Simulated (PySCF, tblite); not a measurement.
# C5H19BrO5Si2, a solvent cluster: infrared bands, NMR shifts, interaction energy and core binding energies, part 3 of 4

tblite 0.8.0 and PySCF 2.14.0. Atoms count from 0, parts from 1.

### Step 5. Counterpoise and decomposition: PBE0-D3(BJ)/def2-SVP

The job: settings as JSON, then the geometry in Å.

```
{"job": {"kind": "inter", "xc": "PBE0", "basis": "def2-SVP", "disp": "d3bj", "pairs": true}, "charge": 0, "multiplicity": 1, "parts": [{"atoms": "0-13", "charge": 0, "multiplicity": 1}, {"atoms": "14-19", "charge": 0, "multiplicity": 1}, {"atoms": "20-25", "charge": 0, "multiplicity": 1}, {"atoms": "26-31", "charge": 0, "multiplicity": 1}]}
O     -0.840172     1.079963     2.616210
Si     0.140208     0.154249     1.757774
C     -0.481211    -1.567059     1.231613
C      0.136108    -1.890809    -0.135937
Si     0.320873    -0.228327    -1.028303
Br     2.313302    -0.036975    -1.955164
O      0.287611     0.798899     0.229325
H     -1.807985     0.931967     2.716694
H      1.460130     0.232393     2.353978
H     -1.568023    -1.522834     1.116582
H     -0.270200    -2.360885     1.948222
H      1.121602    -2.343725     0.005363
H     -0.465425    -2.618945    -0.680477
H     -0.674442     0.214605    -1.982999
C     -3.763858    -0.599342     3.391948
O     -3.445291     0.581523     2.690737
H     -3.082516    -1.415675     3.134143
H     -3.666038    -0.378522     4.453633
H     -4.791561    -0.912448     3.187588
H     -3.513769     0.408344     1.723381
C     -2.089099     3.602416     0.707093
O     -1.828224     2.565956    -0.218480
H     -1.367311     4.415355     0.592690
H     -3.086587     3.979625     0.486507
H     -2.057429     3.233269     1.734675
H     -0.968419     2.169441    -0.002136
C     -4.421979     0.304154    -0.808262
O     -3.270998     0.271954     0.004864
H     -4.155515     0.379697    -1.865827
H     -4.961422    -0.629157    -0.645043
H     -5.071360     1.144171    -0.544211
H     -2.774884     1.112651    -0.129622
```

With the program's defaults for keys left out, this is: PBE0-D3(BJ)/def2-SVP interaction energy, counterpoise and uncorrected, gas phase.

The program printed:

```text
part 1, own basis, geometry of the cluster
coarse grid: 58184 points
cycle   1  E = -3382.5427989373  dE = -7.454e-02  |g| = 9.923e-01  |ddm| = 3.895e+00
cycle   2  E = -3382.2657663718  dE =  2.770e-01  |g| = 1.543e+00  |ddm| = 2.249e+00
cycle   3  E = -3382.7308605664  dE = -4.651e-01  |g| = 1.473e-01  |ddm| = 1.538e+00
cycle   4  E = -3382.7349890309  dE = -4.128e-03  |g| = 6.711e-02  |ddm| = 1.991e-01
cycle   5  E = -3382.7359580235  dE = -9.690e-04  |g| = 1.233e-02  |ddm| = 6.358e-02
cycle   6  E = -3382.7359845679  dE = -2.654e-05  |g| = 5.415e-03  |ddm| = 1.617e-02
cycle   7  E = -3382.7359904047  dE = -5.837e-06  |g| = 7.072e-04  |ddm| = 5.097e-03
final grid: 119368 points
cycle   8  E = -3382.7359679394  dE =  3.211e-08  |g| = 9.636e-04  |ddm| = 2.528e-03
cycle   9  E = -3382.7359677312  dE =  2.082e-07  |g| = 1.376e-03  |ddm| = 2.343e-03
cycle  10  E = -3382.7359681501  dE = -4.189e-07  |g| = 9.743e-05  |ddm| = 1.330e-03
cycle  11  E = -3382.7359681519  dE = -1.818e-09  |g| = 1.538e-05  |ddm| = 1.024e-04
cycle  12  E = -3382.7359681520  dE = -6.185e-11  |g| = 4.768e-06  |ddm| = 1.840e-05
converged SCF energy = -3382.7359681520

part 2, own basis, geometry of the cluster
coarse grid: 4656 points
cycle   1  E = -115.4136988514  dE =  5.086e-02  |g| = 5.707e-01  |ddm| = 2.144e+00
cycle   2  E = -115.3632900758  dE =  5.041e-02  |g| = 7.769e-01  |ddm| = 1.023e+00
cycle   3  E = -115.4758550366  dE = -1.126e-01  |g| = 4.047e-02  |ddm| = 6.126e-01
cycle   4  E = -115.4761390725  dE = -2.840e-04  |g| = 1.620e-02  |ddm| = 3.742e-02
cycle   5  E = -115.4762010565  dE = -6.198e-05  |g| = 3.586e-03  |ddm| = 1.556e-02
cycle   6  E = -115.4762039242  dE = -2.868e-06  |g| = 1.932e-04  |ddm| = 2.774e-03
final grid: 43904 points
cycle   7  E = -115.4974564964  dE = -1.085e-05  |g| = 6.913e-03  |ddm| = 1.382e-02
cycle   8  E = -115.4974500230  dE =  6.473e-06  |g| = 9.088e-03  |ddm| = 1.055e-02
cycle   9  E = -115.4974664026  dE = -1.638e-05  |g| = 5.988e-04  |ddm| = 6.004e-03
cycle  10  E = -115.4974664810  dE = -7.837e-08  |g| = 6.680e-05  |ddm| = 5.425e-04
cycle  11  E = -115.4974664819  dE = -9.067e-10  |g| = 9.112e-06  |ddm| = 5.384e-05
converged SCF energy = -115.4974664819

part 3, own basis, geometry of the cluster
coarse grid: 4656 points
cycle   1  E = -115.4138553659  dE =  5.587e-02  |g| = 5.729e-01  |ddm| = 2.146e+00
cycle   2  E = -115.3643144794  dE =  4.954e-02  |g| = 7.757e-01  |ddm| = 1.020e+00
cycle   3  E = -115.4761406473  dE = -1.118e-01  |g| = 4.085e-02  |ddm| = 6.100e-01
cycle   4  E = -115.4764320675  dE = -2.914e-04  |g| = 1.642e-02  |ddm| = 3.809e-02
cycle   5  E = -115.4764959827  dE = -6.392e-05  |g| = 3.521e-03  |ddm| = 1.569e-02
cycle   6  E = -115.4764987366  dE = -2.754e-06  |g| = 1.884e-04  |ddm| = 2.719e-03
final grid: 43904 points
cycle   7  E = -115.4977164930  dE = -9.637e-06  |g| = 6.346e-03  |ddm| = 1.262e-02
cycle   8  E = -115.4977114419  dE =  5.051e-06  |g| = 8.203e-03  |ddm| = 9.743e-03
cycle   9  E = -115.4977250492  dE = -1.361e-05  |g| = 5.858e-04  |ddm| = 5.472e-03
cycle  10  E = -115.4977251225  dE = -7.330e-08  |g| = 6.507e-05  |ddm| = 5.234e-04
cycle  11  E = -115.4977251234  dE = -8.300e-10  |g| = 8.615e-06  |ddm| = 5.069e-05
converged SCF energy = -115.4977251234

part 4, own basis, geometry of the cluster
coarse grid: 4656 points
cycle   1  E = -115.4138008384  dE =  5.131e-02  |g| = 5.706e-01  |ddm| = 2.144e+00
cycle   2  E = -115.3632017039  dE =  5.060e-02  |g| = 7.775e-01  |ddm| = 1.024e+00
cycle   3  E = -115.4759788170  dE = -1.128e-01  |g| = 4.053e-02  |ddm| = 6.138e-01
cycle   4  E = -115.4762638597  dE = -2.850e-04  |g| = 1.622e-02  |ddm| = 3.748e-02
cycle   5  E = -115.4763259788  dE = -6.212e-05  |g| = 3.598e-03  |ddm| = 1.558e-02
cycle   6  E = -115.4763288650  dE = -2.886e-06  |g| = 1.941e-04  |ddm| = 2.784e-03
final grid: 43904 points
cycle   7  E = -115.4974788123  dE = -1.098e-05  |g| = 6.826e-03  |ddm| = 1.341e-02
cycle   8  E = -115.4974725280  dE =  6.284e-06  |g| = 8.956e-03  |ddm| = 1.035e-02
cycle   9  E = -115.4974884433  dE = -1.592e-05  |g| = 5.954e-04  |ddm| = 5.926e-03
cycle  10  E = -115.4974885201  dE = -7.685e-08  |g| = 7.743e-05  |ddm| = 5.479e-04
cycle  11  E = -115.4974885213  dE = -1.219e-09  |g| = 9.061e-06  |ddm| = 5.971e-05
cycle  12  E = -115.4974885214  dE = -1.708e-11  |g| = 1.213e-06  |ddm| = 9.994e-06
converged SCF energy = -115.4974885214

part 1, own basis, relaxed alone
coarse grid: 58184 points
cycle   1  E = -3382.5507596718  dE = -5.366e-02  |g| = 9.845e-01  |ddm| = 3.912e+00
cycle   2  E = -3382.3078839306  dE =  2.429e-01  |g| = 1.482e+00  |ddm| = 2.242e+00
cycle   3  E = -3382.7355785627  dE = -4.277e-01  |g| = 1.246e-01  |ddm| = 1.509e+00
cycle   4  E = -3382.7383049504  dE = -2.726e-03  |g| = 6.448e-02  |ddm| = 1.784e-01
cycle   5  E = -3382.7392051064  dE = -9.002e-04  |g| = 1.178e-02  |ddm| = 6.384e-02
cycle   6  E = -3382.7392295422  dE = -2.444e-05  |g| = 4.969e-03  |ddm| = 1.607e-02
cycle   7  E = -3382.7392344346  dE = -4.892e-06  |g| = 6.099e-04  |ddm| = 4.723e-03
final grid: 119368 points
cycle   8  E = -3382.7391717985  dE = -5.200e-09  |g| = 7.826e-04  |ddm| = 2.312e-03
cycle   9  E = -3382.7391716740  dE =  1.245e-07  |g| = 1.098e-03  |ddm| = 1.891e-03
cycle  10  E = -3382.7391719370  dE = -2.630e-07  |g| = 8.399e-05  |ddm| = 1.066e-03
cycle  11  E = -3382.7391719384  dE = -1.394e-09  |g| = 1.553e-05  |ddm| = 8.954e-05
cycle  12  E = -3382.7391719385  dE = -5.093e-11  |g| = 4.592e-06  |ddm| = 1.925e-05
converged SCF energy = -3382.7391719385

part 2, own basis, relaxed alone
coarse grid: 4656 points
cycle   1  E = -115.4147568030  dE =  6.732e-02  |g| = 5.713e-01  |ddm| = 2.151e+00
cycle   2  E = -115.3671508205  dE =  4.761e-02  |g| = 7.680e-01  |ddm| = 1.016e+00
cycle   3  E = -115.4764457904  dE = -1.093e-01  |g| = 4.010e-02  |ddm| = 6.060e-01
cycle   4  E = -115.4767256664  dE = -2.799e-04  |g| = 1.595e-02  |ddm| = 3.705e-02
cycle   5  E = -115.4767857494  dE = -6.008e-05  |g| = 3.532e-03  |ddm| = 1.533e-02
cycle   6  E = -115.4767885289  dE = -2.779e-06  |g| = 1.852e-04  |ddm| = 2.733e-03
final grid: 43904 points
cycle   7  E = -115.4981294074  dE = -9.718e-06  |g| = 6.646e-03  |ddm| = 1.348e-02
cycle   8  E = -115.4981237955  dE =  5.612e-06  |g| = 8.620e-03  |ddm| = 1.007e-02
cycle   9  E = -115.4981386073  dE = -1.481e-05  |g| = 5.640e-04  |ddm| = 5.708e-03
cycle  10  E = -115.4981386760  dE = -6.869e-08  |g| = 7.035e-05  |ddm| = 5.173e-04
cycle  11  E = -115.4981386770  dE = -9.853e-10  |g| = 8.713e-06  |ddm| = 5.349e-05
converged SCF energy = -115.4981386770

part 3, own basis, relaxed alone: E = -115.4981386770 (as before)

part 4, own basis, relaxed alone: E = -115.4981386770 (as before)

cluster
final grid: 251080 points
cycle   1  E = -3729.3003238359  dE = -6.633e-02  |g| = 7.087e-02  |ddm| = 1.270e+00
cycle   2  E = -3729.3013737660  dE = -1.050e-03  |g| = 6.451e-02  |ddm| = 1.517e-01
cycle   3  E = -3729.3021173158  dE = -7.435e-04  |g| = 1.960e-02  |ddm| = 6.795e-02
cycle   4  E = -3729.3021860997  dE = -6.878e-05  |g| = 6.536e-03  |ddm| = 1.917e-02
cycle   5  E = -3729.3021936981  dE = -7.598e-06  |g| = 2.777e-03  |ddm| = 7.503e-03
cycle   6  E = -3729.3021951727  dE = -1.475e-06  |g| = 4.809e-04  |ddm| = 2.600e-03
cycle   7  E = -3729.3021952224  dE = -4.965e-08  |g| = 9.115e-05  |ddm| = 4.729e-04
cycle   8  E = -3729.3021952241  dE = -1.733e-09  |g| = 2.934e-05  |ddm| = 1.059e-04
cycle   9  E = -3729.3021952243  dE = -1.619e-10  |g| = 1.236e-05  |ddm| = 3.836e-05
converged SCF energy = -3729.3021952243

part 1 in the basis of the cluster
final grid: 251080 points
cycle   1  E = -3382.7406256095  dE = -4.679e-03  |g| = 1.297e-02  |ddm| = 3.870e-01
cycle   2  E = -3382.7406386782  dE = -1.307e-05  |g| = 1.546e-02  |ddm| = 3.560e-02
cycle   3  E = -3382.7406828042  dE = -4.413e-05  |g| = 2.362e-03  |ddm| = 1.404e-02
cycle   4  E = -3382.7406837846  dE = -9.805e-07  |g| = 9.378e-04  |ddm| = 2.902e-03
cycle   5  E = -3382.7406839847  dE = -2.001e-07  |g| = 2.200e-04  |ddm| = 1.032e-03
cycle   6  E = -3382.7406839946  dE = -9.917e-09  |g| = 5.086e-05  |ddm| = 2.320e-04
cycle   7  E = -3382.7406839951  dE = -4.857e-10  |g| = 1.828e-05  |ddm| = 6.074e-05
converged SCF energy = -3382.7406839951

part 2 in the basis of the cluster
final grid: 251080 points
cycle   1  E = -115.5033263284  dE = -5.865e-03  |g| = 2.553e-02  |ddm| = 5.061e-01
cycle   2  E = -115.5033015520  dE =  2.478e-05  |g| = 3.243e-02  |ddm| = 4.905e-02
cycle   3  E = -115.5034957759  dE = -1.942e-04  |g| = 2.935e-03  |ddm| = 2.670e-02
cycle   4  E = -115.5034973816  dE = -1.606e-06  |g| = 1.205e-03  |ddm| = 3.438e-03
cycle   5  E = -115.5034977466  dE = -3.650e-07  |g| = 8.317e-05  |ddm| = 1.083e-03
cycle   6  E = -115.5034977484  dE = -1.842e-09  |g| = 1.499e-05  |ddm| = 1.072e-04
cycle   7  E = -115.5034977485  dE = -6.344e-11  |g| = 1.635e-06  |ddm| = 1.801e-05
converged SCF energy = -115.5034977485

part 3 in the basis of the cluster
final grid: 251080 points
cycle   1  E = -115.5034693963  dE = -5.749e-03  |g| = 2.513e-02  |ddm| = 4.633e-01
cycle   2  E = -115.5034497977  dE =  1.960e-05  |g| = 3.154e-02  |ddm| = 4.811e-02
cycle   3  E = -115.5036330769  dE = -1.833e-04  |g| = 2.957e-03  |ddm| = 2.539e-02
cycle   4  E = -115.5036346621  dE = -1.585e-06  |g| = 1.256e-03  |ddm| = 3.424e-03
cycle   5  E = -115.5036350580  dE = -3.959e-07  |g| = 7.748e-05  |ddm| = 1.113e-03
cycle   6  E = -115.5036350597  dE = -1.649e-09  |g| = 1.490e-05  |ddm| = 1.000e-04
cycle   7  E = -115.5036350597  dE = -6.173e-11  |g| = 1.312e-06  |ddm| = 1.803e-05
converged SCF energy = -115.5036350597

part 4 in the basis of the cluster
final grid: 251080 points
cycle   1  E = -115.5046759931  dE = -7.188e-03  |g| = 3.183e-02  |ddm| = 4.845e-01
cycle   2  E = -115.5046087885  dE =  6.720e-05  |g| = 4.107e-02  |ddm| = 5.923e-02
cycle   3  E = -115.5049209541  dE = -3.122e-04  |g| = 3.577e-03  |ddm| = 3.323e-02
cycle   4  E = -115.5049231066  dE = -2.152e-06  |g| = 1.575e-03  |ddm| = 4.089e-03
cycle   5  E = -115.5049237262  dE = -6.196e-07  |g| = 5.337e-05  |ddm| = 1.381e-03
cycle   6  E = -115.5049237271  dE = -8.799e-10  |g| = 1.417e-05  |ddm| = 7.880e-05
converged SCF energy = -115.5049237271

parts 1 and 2 in the basis of the cluster
final grid: 251080 points
cycle   1  E = -3498.2536038994  dE = -2.131e-02  |g| = 4.642e-02  |ddm| = 7.484e-01
cycle   2  E = -3498.2537154212  dE = -1.115e-04  |g| = 5.012e-02  |ddm| = 8.969e-02
cycle   3  E = -3498.2541737769  dE = -4.584e-04  |g| = 9.117e-03  |ddm| = 4.645e-02
cycle   4  E = -3498.2541894034  dE = -1.563e-05  |g| = 2.143e-03  |ddm| = 8.979e-03
cycle   5  E = -3498.2541904801  dE = -1.077e-06  |g| = 8.418e-04  |ddm| = 3.098e-03
cycle   6  E = -3498.2541906448  dE = -1.648e-07  |g| = 1.853e-04  |ddm| = 8.525e-04
cycle   7  E = -3498.2541906511  dE = -6.228e-09  |g| = 7.099e-05  |ddm| = 2.064e-04
cycle   8  E = -3498.2541906520  dE = -9.604e-10  |g| = 1.447e-05  |ddm| = 6.624e-05
converged SCF energy = -3498.2541906520

parts 1 and 3 in the basis of the cluster
final grid: 251080 points
cycle   1  E = -3498.2500357045  dE = -1.642e-02  |g| = 3.411e-02  |ddm| = 7.535e-01
cycle   2  E = -3498.2501355377  dE = -9.983e-05  |g| = 3.782e-02  |ddm| = 7.465e-02
cycle   3  E = -3498.2503967847  dE = -2.612e-04  |g| = 8.094e-03  |ddm| = 3.579e-02
cycle   4  E = -3498.2504084660  dE = -1.168e-05  |g| = 2.534e-03  |ddm| = 7.515e-03
cycle   5  E = -3498.2504095298  dE = -1.064e-06  |g| = 1.220e-03  |ddm| = 3.145e-03
cycle   6  E = -3498.2504098226  dE = -2.929e-07  |g| = 1.796e-04  |ddm| = 1.129e-03
cycle   7  E = -3498.2504098298  dE = -7.162e-09  |g| = 3.887e-05  |ddm| = 1.843e-04
cycle   8  E = -3498.2504098301  dE = -3.329e-10  |g| = 1.439e-05  |ddm| = 4.958e-05
converged SCF energy = -3498.2504098301

parts 1 and 4 in the basis of the cluster
final grid: 251080 points
cycle   1  E = -3498.2515514525  dE = -1.384e-02  |g| = 3.156e-02  |ddm| = 7.262e-01
cycle   2  E = -3498.2515856593  dE = -3.421e-05  |g| = 3.729e-02  |ddm| = 7.343e-02
cycle   3  E = -3498.2518533452  dE = -2.677e-04  |g| = 5.414e-03  |ddm| = 3.517e-02
cycle   4  E = -3498.2518584184  dE = -5.073e-06  |g| = 2.109e-03  |ddm| = 6.120e-03
cycle   5  E = -3498.2518594400  dE = -1.022e-06  |g| = 6.433e-04  |ddm| = 2.567e-03
cycle   6  E = -3498.2518595202  dE = -8.026e-08  |g| = 1.775e-04  |ddm| = 6.662e-04
cycle   7  E = -3498.2518595263  dE = -6.075e-09  |g| = 4.053e-05  |ddm| = 1.585e-04
cycle   8  E = -3498.2518595267  dE = -3.411e-10  |g| = 1.195e-05  |ddm| = 4.793e-05
converged SCF energy = -3498.2518595267

parts 2 and 3 in the basis of the cluster
final grid: 251080 points
cycle   1  E = -231.0093149520  dE = -1.240e-02  |g| = 3.304e-02  |ddm| = 7.013e-01
cycle   2  E = -231.0093198840  dE = -4.932e-06  |g| = 4.062e-02  |ddm| = 6.584e-02
cycle   3  E = -231.0096231710  dE = -3.033e-04  |g| = 4.348e-03  |ddm| = 3.362e-02
cycle   4  E = -231.0096269434  dE = -3.772e-06  |g| = 1.560e-03  |ddm| = 5.173e-03
cycle   5  E = -231.0096275496  dE = -6.062e-07  |g| = 1.809e-04  |ddm| = 1.447e-03
cycle   6  E = -231.0096275580  dE = -8.369e-09  |g| = 3.518e-05  |ddm| = 2.018e-04
cycle   7  E = -231.0096275582  dE = -1.689e-10  |g| = 2.641e-05  |ddm| = 5.007e-05
converged SCF energy = -231.0096275582

parts 2 and 4 in the basis of the cluster
final grid: 251080 points
cycle   1  E = -231.0155968444  dE = -2.065e-02  |g| = 4.494e-02  |ddm| = 7.658e-01
cycle   2  E = -231.0156643452  dE = -6.750e-05  |g| = 5.183e-02  |ddm| = 8.894e-02
cycle   3  E = -231.0161543847  dE = -4.900e-04  |g| = 7.371e-03  |ddm| = 4.353e-02
cycle   4  E = -231.0161644167  dE = -1.003e-05  |g| = 2.494e-03  |ddm| = 7.544e-03
cycle   5  E = -231.0161657115  dE = -1.295e-06  |g| = 8.504e-04  |ddm| = 2.619e-03
cycle   6  E = -231.0161658508  dE = -1.394e-07  |g| = 1.881e-04  |ddm| = 7.715e-04
cycle   7  E = -231.0161658577  dE = -6.879e-09  |g| = 4.073e-05  |ddm| = 1.753e-04
cycle   8  E = -231.0161658581  dE = -3.815e-10  |g| = 3.772e-06  |ddm| = 3.943e-05
converged SCF energy = -231.0161658581

parts 3 and 4 in the basis of the cluster
final grid: 251080 points
cycle   1  E = -231.0167781872  dE = -2.140e-02  |g| = 4.304e-02  |ddm| = 7.510e-01
cycle   2  E = -231.0169480298  dE = -1.698e-04  |g| = 4.616e-02  |ddm| = 8.597e-02
cycle   3  E = -231.0173375910  dE = -3.896e-04  |g| = 7.688e-03  |ddm| = 4.032e-02
cycle   4  E = -231.0173485412  dE = -1.095e-05  |g| = 2.376e-03  |ddm| = 7.706e-03
cycle   5  E = -231.0173498647  dE = -1.323e-06  |g| = 6.256e-04  |ddm| = 2.509e-03
cycle   6  E = -231.0173499585  dE = -9.379e-08  |g| = 7.318e-05  |ddm| = 5.667e-04
cycle   7  E = -231.0173499590  dE = -4.979e-10  |g| = 5.849e-05  |ddm| = 1.031e-04
cycle   8  E = -231.0173499596  dE = -6.321e-10  |g| = 3.813e-06  |ddm| = 4.408e-05
converged SCF energy = -231.0173499596

Interaction energy (kcal/mol)
  counterpoise      -38.686
  uncorrected       -53.825
  dispersion part    -7.653
  deformation         3.080
  binding           -35.606

Decomposition of the uncorrected value (kcal/mol)
  electrostatic     -49.477
  Pauli              46.104
  orbital           -42.799
  dispersion         -7.653

Charge of each part in the cluster: -0.026 0.003 0.019 0.004

Pairs (kcal/mol): 1-2 -8.058, 1-3 -5.957, 1-4 -5.566, 2-3 -1.959, 2-4 -5.703, 3-4 -6.380
  two-body sum -33.623, many-body rest -5.064
```

Run time: 6.3 min. Hardware: 1 thread of Arm Neoverse V1, shared host; peak memory 1.5 GiB.

Contacts at this geometry (a selection, picked against the atoms' radii; other short pairs can be missing):

```
    atoms  distance (Å)  kind (by distance and angle)  angle (°)
 H7···O15          1.68                 hydrogen bond        172
H31···O21          1.74                 hydrogen bond        174
H19···O27          1.74                 hydrogen bond        167
 H25···O6          1.87                 hydrogen bond        157
```

The decomposition goes in steps from the parts' own densities: electrostatics between them unchanged, then the rise on making their orbitals orthogonal (called Pauli here; it holds the exchange-correlation between the parts too, so it can be small or negative at long range), then orbital relaxation, then the dispersion term. Charges of the parts share the cluster's density out in proportion to the parts' own densities.

The SCF energies in the log hold no dispersion term; the tabulated energies do.

The parts:

```
part                    SMILES  deformation (kcal/mol)  HOMO alone (eV)  charge in the cluster (e)
   1  O[Si@@H]1CC[Si@@H](Br)O1                    1.99            -7.88                     -0.026
   2                        CO                    0.42            -7.54                      0.003
   3                        CO                    0.26            -7.54                      0.019
   4                        CO                    0.41            -7.54                      0.004
```

0.43 electrons are displaced on forming the cluster; the change lies nearest to O0, O15, O27 about 10 % each; O21 8 %; H7, H19, H31 about 7 % each.

[end of part 3 of 4]
